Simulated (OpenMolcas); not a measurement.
**C7H13N (SMILES CCCCCCC#N): HF/ANO-L-VDZP (RICD fitting, fitting threshold 0.0001)**

What is the vertical singlet–triplet gap of C7H13N at HF/ANO-L-VDZP (RICD fitting, fitting threshold 0.0001)? 

The results are computed with OpenMolcas 26.06.

1 further run of the same task is left out (it didn't finish).

## Step 1: The structure to begin with

C7H13N: 21 atoms, total charge 0, spin state singlet. As SMILES, `CCCCCCC#N`. The shape is that of a GFN2-xTB optimisation. This is one conformer, not always the lowest.

Some bond lengths: C1–C2 1.524 Å, C2–C3 1.527 Å, C3–C4 1.528 Å, C4–C5 1.529 Å, C5–C6 1.535 Å, C6–C7 1.440 Å, C7–N8 1.143 Å, C1–H9 1.087 Å, C1–H10 1.088 Å, C1–H11 1.088 Å, C2–H12 1.092 Å, C2–H13 1.092 Å, C3–H14 1.093 Å, C3–H15 1.092 Å, C4–H16 1.093 Å, C4–H17 1.093 Å. Some angles: C1–C2–C3 111.8°, C2–C3–C4 111.7°, C3–C4–C5 113.4°, C4–C5–C6 113.1°, C5–C6–C7 111.1°, C6–C7–N8 179.1°, C1–C2–H12 109.4°, C1–C2–H13 109.5°, C3–C2–H12 109.3°, C3–C2–H13 109.2°.

## Step 2: Energy and gradient at HF/ANO-L-VDZP (RICD fitting, fitting threshold 0.0001)

job.inp

```
&GATEWAY
  Coord
  21
  bohr
  C     -1.77333789    -5.64455524     0.11774883
  C      0.02394283    -3.67925897    -0.97662936
  C     -0.78992442    -0.99320226    -0.30590887
  C      1.01391365     0.97577898    -1.40285709
  C      0.11166392     3.69458465    -1.02561106
  C      0.16956513     4.53645764     1.74990529
  C      2.70253513     4.46617872     2.74310755
  N      4.72444759     4.41065857     3.50134126
  H     -1.16732162    -7.54089541    -0.39058749
  H     -3.67901331    -5.35918770    -0.60010143
  H     -1.82857459    -5.51110278     2.16859301
  H      0.09057457    -3.87998568    -3.03027033
  H      1.92850330    -4.01064134    -0.25390360
  H     -2.69372900    -0.65977898    -1.03676044
  H     -0.86175291    -0.82257888     1.74954624
  H      1.21123886     0.63356848    -3.42960725
  H      2.88081189     0.75309366    -0.54957015
  H     -1.82007082     3.88612729    -1.72872146
  H      1.31564623     4.96155153    -2.12518600
  H     -1.02351346     3.31055451     2.90649327
  H     -0.53558618     6.47261433     1.91899798
  Basis = ANO-L-VDZP
  Group = NoSym
  RICD
  aCD
  CDThreshold = 0.0001

&SEWARD

&SCF
  PrOrbitals = 1 1

&ALASKA
```

The run is started by

```console
$ export MOLCAS_MEM=1860
$ pymolcas job.inp > job.log
```

The program printed:

```text
--- Start Module: gateway ---

                                              &GATEWAY

                       available to each process: 1.9 GB of memory, 1 thread

++    Symmetry information:
      ---------------------

                    Character Table for C1

                             E
                    a        1  x, y, xy, Rz, z, xz, Ry, yz, Rx, I
--

++    Basis set information:
      ----------------------

      Basis set label: C.ANO-L...3S2P1D.

      Electronic valence basis set:
      ------------------
      Associated Effective Charge   6.000000 au
      Associated Actual Charge      6.000000 au
      Nuclear Model: Point charge

      Shell  nPrim  nBasis  Cartesian Spherical Contaminant
         s      14       3        X
         p       9       2        X
         d       4       1                 X

      Basis set label: N.ANO-L...3S2P1D.

      Electronic valence basis set:
      ------------------
      Associated Effective Charge   7.000000 au
      Associated Actual Charge      7.000000 au
      Nuclear Model: Point charge

      Shell  nPrim  nBasis  Cartesian Spherical Contaminant
         s      14       3        X
         p       9       2        X
         d       4       1                 X

      Basis set label: H.ANO-L...2S1P.

      Electronic valence basis set:
      ------------------
      Associated Effective Charge   1.000000 au
      Associated Actual Charge      1.000000 au
      Nuclear Model: Point charge

      Shell  nPrim  nBasis  Cartesian Spherical Contaminant
         s       8       2        X
         p       4       1        X
--

++    Molecular structure info:
      -------------------------

                    ************************************************
                    **** Cartesian Coordinates / bohr, angstrom ****
                    ************************************************

     Center  Label                x              y              z                     x              y              z
        1      C1              -1.773338      -5.644555       0.117749             -0.938410      -2.986970       0.062310
        2      C2               0.023943      -3.679259      -0.976629              0.012670      -1.946980      -0.516810
        3      C3              -0.789924      -0.993202      -0.305909             -0.418010      -0.525580      -0.161880
[... 17 lines of this table left out ...]
       21      H21             -0.535586       6.472614       1.918998             -0.283420       3.425160       1.015490

                    *************************************************
                    **** InterNuclear Distances / bohr, angstrom ****
                    *************************************************

     Atom centers         bohr        angstrom
    9 H9        1 C1      2.054694        1.087297
   11 H11       1 C1      2.055924        1.087948
   10 H10       1 C1      2.056293        1.088144
[... 5 lines of this table left out ...]
   16 H16       4 C4      2.064888        1.092692
   19 H19       5 C5
   20 H20       6 C6      2.064938        1.092718
   14 H14       3 C3      2.066346        1.093463
   21 H21       6 C6      2.067494        1.094071
[... 80 lines of this table left out ...]
   15 H15       6 C6      5.457370        2.887916
--

            Nuclear Potential Energy            353.30481378 au

--- Stop Module: gateway /rc=_RC_ALL_IS_WELL_ ---

--- Start Module: seward ---

                                              &SEWARD

                       available to each process: 1.9 GB of memory, 1 thread

               SEWARD will generate:
                  Multipole Moment integrals up to order  2
                  Kinetic Energy integrals
                  Nuclear Attraction integrals (point charge)
                  One-Electron Hamiltonian integrals
                  Velocity integrals
                  Orbital angular momentum around (  0.6969   0.8479   0.4985 )
                  Velocity quadrupole around (  0.6969   0.8479   0.4985 )
                  RI decomposed two-electron repulsion integrals stored Cholesky style
                   - aCD auxiliary basis
                   - CD Threshold:   1.00E-04

                   Integrals are discarded if absolute value <: 1.00E-14
                   Integral cutoff threshold is set to       <: 1.00E-16

            Nuclear Potential Energy            353.30481378 au

      Basis set specifications :
      Symmetry species         a
      Basis functions          177

--- Stop Module: seward /rc=_RC_ALL_IS_WELL_ ---
--- Module seward spent 24 seconds ---

--- Start Module: scf ---

                                                &SCF

                       available to each process: 1.9 GB of memory, 1 thread

++    Input section:
      --------------

      Header of the integral files:

      Cartesian coordinates in angstrom:
      -----------------------------------------------------
      No.  Label        X            Y            Z
      -----------------------------------------------------
       1   C1        -0.93841000  -2.98697000   0.06231000
       2   C2         0.01267000  -1.94698000  -0.51681000
       3   C3        -0.41801000  -0.52558000  -0.16188000
[... 17 lines of this table left out ...]
      21   H21       -0.28342000   3.42516000   1.01549000
      -----------------------------------------------------
      Nuclear repulsion energy =  353.30481378
--

++    Orbital specifications:
      -----------------------

[... 38 lines left out ...]
++ Convergence information
                                   SCF        iterations: Energy and convergence statistics
[... 16 lines left out ...]
       Convergence after  12 Iterations
[... 3 lines left out ...]
 *                                             SCF/KS-DFT Program, Final results                                             *
 *                                                       Final Results                                                       *
[... 72 lines left out ...]
      Total electronic charge=   62.000000

      Total            charge=   -0.000000
--

++    Static properties:
      ------------------

      LoProp Charges per center

                   C1       C2       C3       C4       C5       C6       C7       N8       H9       H10
      Nuclear      6.0000   6.0000   6.0000   6.0000   6.0000   6.0000   6.0000   7.0000   1.0000   1.0000
      Electronic  -6.3313  -6.1677  -6.1860  -6.1861  -6.1695  -6.2307  -5.8189  -7.2984  -0.8864  -0.8955

      Total       -0.3313  -0.1677  -0.1860  -0.1861  -0.1695  -0.2307   0.1811  -0.2984   0.1136   0.1045

                   H11      H12      H13      H14      H15      H16      H17      H18      H19      H20
      Nuclear      1.0000   1.0000   1.0000   1.0000   1.0000   1.0000   1.0000   1.0000   1.0000   1.0000
      Electronic  -0.8943  -0.9074  -0.9038  -0.9134  -0.9139  -0.8973  -0.8957  -0.8950  -0.8902  -0.8622

      Total        0.1057   0.0926   0.0962   0.0866   0.0861   0.1027   0.1043   0.1050   0.1098   0.1378

                   H21
      Nuclear      1.0000
      Electronic  -0.8563

      Total        0.1437
--

++    Natural Bond Order analysis
      ---------------------------
      Based on LoProp computed density
      -------------------------------------------------------------------------------------
      Atom A       Atom B       Bond Order
      -------------------------------------------------------------------------------------
      NBO located      0.996 non-bonded electrons on atom C1
      NBO located      0.999 non-bonded electrons on atom C2
      NBO located      0.999 non-bonded electrons on atom C3
      NBO located      0.999 non-bonded electrons on atom C4
      NBO located      0.998 non-bonded electrons on atom C5
      NBO located      0.998 non-bonded electrons on atom C6
      NBO located      0.997 non-bonded electrons on atom C7
      NBO located      0.994 non-bonded electrons on atom N8
      The remaining   31.046 electrons are to be considered as diffuse
--

++    Molecular properties:
      ---------------------

      Charge (e):
                      =   -0.0000
      Dipole Moment (debye):
      Origin of the operator (angstrom)=    0.3688    0.4487    0.2638
                   X= -3.7702E+00               Y= -3.4179E-01               Z= -1.9076E+00           Total=  4.2391E+00
      Quadrupole Moment (debye*angstrom):
      Origin of the operator (angstrom)=    0.3688    0.4487    0.2638
                  XX= -6.0440E+01              XY= -7.7341E+00              XZ= -6.0883E+00              YY= -5.1847E+01
                  YZ= -3.1121E+00              ZZ= -5.4616E+01
      In traceless form (debye*angstrom)
                  XX= -7.2088E+00              XY= -1.1601E+01              XZ= -9.1325E+00              YY=  5.6815E+00
                  YZ= -4.6682E+00              ZZ=  1.5273E+00
--

--- Stop Module: scf /rc=_RC_ALL_IS_WELL_ ---
--- Module scf spent 15 seconds ---

--- Start Module: alaska ---

                                              &ALASKA

                       available to each process: 1.9 GB of memory, 1 thread

                     Threshold for contributions to the gradient: 1.000E-07

                    ********************************************
                    * Symmetry Adapted Cartesian Displacements *
                    ********************************************

           Irreducible representation : a
           Basis function(s) of irrep: x, y, xy, Rz, z, xz, Ry, yz, Rx, I

 Basis Label        Type   Center Phase
   1   C1           x         1     1
   2   C1           y         1     1
   3   C1           z         1     1
   4   C2           x         2     1
   5   C2           y         2     1
   6   C2           z         2     1
   7   C3           x         3     1
   8   C3           y         3     1
   9   C3           z         3     1
  10   C4           x         4     1
  11   C4           y         4     1
  12   C4           z         4     1
  13   C5           x         5     1
  14   C5           y         5     1
  15   C5           z         5     1
  16   C6           x         6     1
  17   C6           y         6     1
  18   C6           z         6     1
  19   C7           x         7     1
  20   C7           y         7     1
  21   C7           z         7     1
  22   N8           x         8     1
  23   N8           y         8     1
  24   N8           z         8     1
  25   H9           x         9     1
  26   H9           y         9     1
  27   H9           z         9     1
  28   H10          x        10     1
  29   H10          y        10     1
  30   H10          z        10     1
  31   H11          x        11     1
  32   H11          y        11     1
  33   H11          z        11     1
  34   H12          x        12     1
  35   H12          y        12     1
  36   H12          z        12     1
  37   H13          x        13     1
  38   H13          y        13     1
  39   H13          z        13     1
  40   H14          x        14     1
  41   H14          y        14     1
  42   H14          z        14     1
  43   H15          x        15     1
  44   H15          y        15     1
  45   H15          z        15     1
  46   H16          x        16     1
  47   H16          y        16     1
  48   H16          z        16     1
  49   H17          x        17     1
  50   H17          y        17     1
  51   H17          z        17     1
  52   H18          x        18     1
  53   H18          y        18     1
  54   H18          z        18     1
  55   H19          x        19     1
  56   H19          y        19     1
  57   H19          z        19     1
  58   H20          x        20     1
  59   H20          y        20     1
  60   H20          z        20     1
  61   H21          x        21     1
  62   H21          y        21     1
  63   H21          z        21     1

                     No automatic utilization of translational and rotational invariance of the energy is employed.

 RI-ERI gradients!

 **************************************************
 *              Molecular gradients               *
 **************************************************

  Irreducible representation: a
 ------------------------------------------------------------------------------------------
                              X                       Y                       Z
 ------------------------------------------------------------------------------------------
  C1               -2.72163547753257E-03    8.36925037273950E-04    1.77107743244953E-03
  C2                3.94744557639859E-03   -6.48264367300477E-04   -3.01243724373279E-03
  C3               -6.01468581151909E-03    1.67189522712863E-03    3.12220237415028E-03
[... 17 lines of this table left out ...]
  H21              -3.90970009911618E-04    3.07927128972629E-03   -1.26717477606009E-03
 ------------------------------------------------------------------------------------------

--- Stop Module: alaska /rc=_RC_ALL_IS_WELL_ ---
--- Module alaska spent 2 minutes 7 seconds ---

.##################.
.# Happy landing! #.
.##################.

    Timing: Wall=167.45 User=163.39 System=4.01
```

Wall time 2.8 min (1 thread of Arm Neoverse V1, shared host); peak memory 0.41 GiB.

(Part 1 of 2 ends here.)
